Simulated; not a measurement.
# CuS, blende type, relaxed

The start is CuS, blende type, a borrowed structure type, volume estimated. Where does it settle when we relax cell and atoms, and what is it like there?

Program: an electronic-structure code. Level of theory: DFT, r2SCAN, collinear spin, plane waves, PAW. These are calculated values, not measurements.

### 1 The structure

It takes space group F-43m (No. 216, cubic). The conventional cell has a = 5.481 Å, b = 5.481 Å, c = 5.481 Å, α = 90.00°, β = 90.00°, γ = 90.00°. Cu (site symmetry -43m) has 4 S at 2.37 Å as nearest neighbours. Around S (site symmetry -43m) lie 4 Cu at 2.37 Å.

Symmetry-reduced, conventional setting; the input below types the cell that was run:

```cif
data_structure
_symmetry_space_group_name_H-M 'F-43m'
_symmetry_Int_Tables_number 216
_cell_length_a 5.4809
_cell_length_b 5.4809
_cell_length_c 5.4809
_cell_angle_alpha 90.000
_cell_angle_beta 90.000
_cell_angle_gamma 90.000
_cell_volume 164.65
loop_
_atom_site_label
_atom_site_type_symbol
_atom_site_symmetry_multiplicity
_atom_site_Wyckoff_symbol
_atom_site_fract_x
_atom_site_fract_y
_atom_site_fract_z
_atom_site_occupancy
Cu1 Cu 4 a 0.00000 0.00000 0.00000 1
S1 S 4 d 0.25000 0.25000 0.75000 1
```

It starts from an earlier solution of the starting cell (checkpoint.read).

### 2 The walk to rest

input.yaml

```yaml
crystal:
  lattice:
    - [0.0, 2.74047118, 2.74047118]
    - [2.74047118, 0.0, 2.74047118]
    - [2.74047118, 2.74047118, 0.0]
  atoms:
    - { symbol: Cu, position: [0.0, 0.0, 0.0], spin: 1.0 }
    - { symbol: S, position: [0.25, 0.25, 0.25] }
kpoints:
  mp_grid: { grid: [7, 7, 7], shift: [0, 0, 0] }
magnetization:
  spin_polarized: true
scf:
  occupations: { method: fermi_dirac }
  lower_state_search: "off"
hamiltonian:
  pseudopotentials: { kind: paw }
  xc: r2scan
basis:
  ecutwfc: 500
  fft_grid_basis: typed
relax:
  max_steps: 60
  cell: { p_target: 0.0 }
  f_tol: 0.03
output:
  forces: true
  stress: true
  eigenvalues: true
  bader: true
  populations: true
  elf: true
  write_potential: true
  volumetric_format: npy
  dos:
    e_range: [-12, 8]
    de: 0.05
    projected: { site_lists: { Cu: [Cu], S: [S] } }
checkpoint:
  read: saved_state
```

Run with:

```console
$ dft run input.yaml --threads 2 --pin off --max-ram 4096MiB --backend cpu --events-out ev --progress --plain --runs-dir out
```

Q: Predict the outcome of this session. Wanted: moves; energy gained; largest move; cell; volume; pressure at the end; character; Bader charges; moments.

**Answer**, as computed:

```
                                                 quantity                                                                      value
                                                    moves                                                                          4
                                            energy gained                                                             133.1 meV/atom
                                             largest move                                                                     0.00 Å
                     space group (0.01 Å), before / after                                                              F-43m / F-43m
                                                     cell  a = 3.655 Å, b = 3.655 Å, c = 3.655 Å, α = 60.00°, β = 60.00°, γ = 60.00°
                                                   volume                                                    17.26 Å³/atom (-16.1 %)
                                      pressure at the end                                                                  -0.04 GPa
           formation energy (elements from separate runs)                                                              -0.28 eV/atom
                                                character                                                                      metal
density of states, mean within 0.25 eV of the Fermi level                                                        1.7 per eV per cell
                                            Bader charges                                                        Cu +0.66, S -0.66 e
                                                  moments                                                                       none
```

The volume shrank by 16.1 %, and the atoms end where they began within the cell; the energy fell by 133.1 meV per atom. With 24 symmetry operations imposed, the end may be a saddle point towards distortions that break them. Bands cross the Fermi level: a metal; within 0.25 eV of the Fermi level the density of states averages 1.7 per eV per cell, mostly S p (58 %) and Cu d (38 %). The state carries no moments. Set against separate runs on the elements (Cu fcc, alpha-S8 (Fddd)), it forms at -0.28 eV per atom, which says nothing yet of rival compounds.

Caveats: the k mesh is coarse for a cell without a gap.

The run behind this (2 atoms in its input) needed 44 s of wall time on 2 threads of AMD EPYC 7B13 (Zen 3), with a peak memory of 0.54 GiB. The host was shared, so the time is rough. The program was a development build.
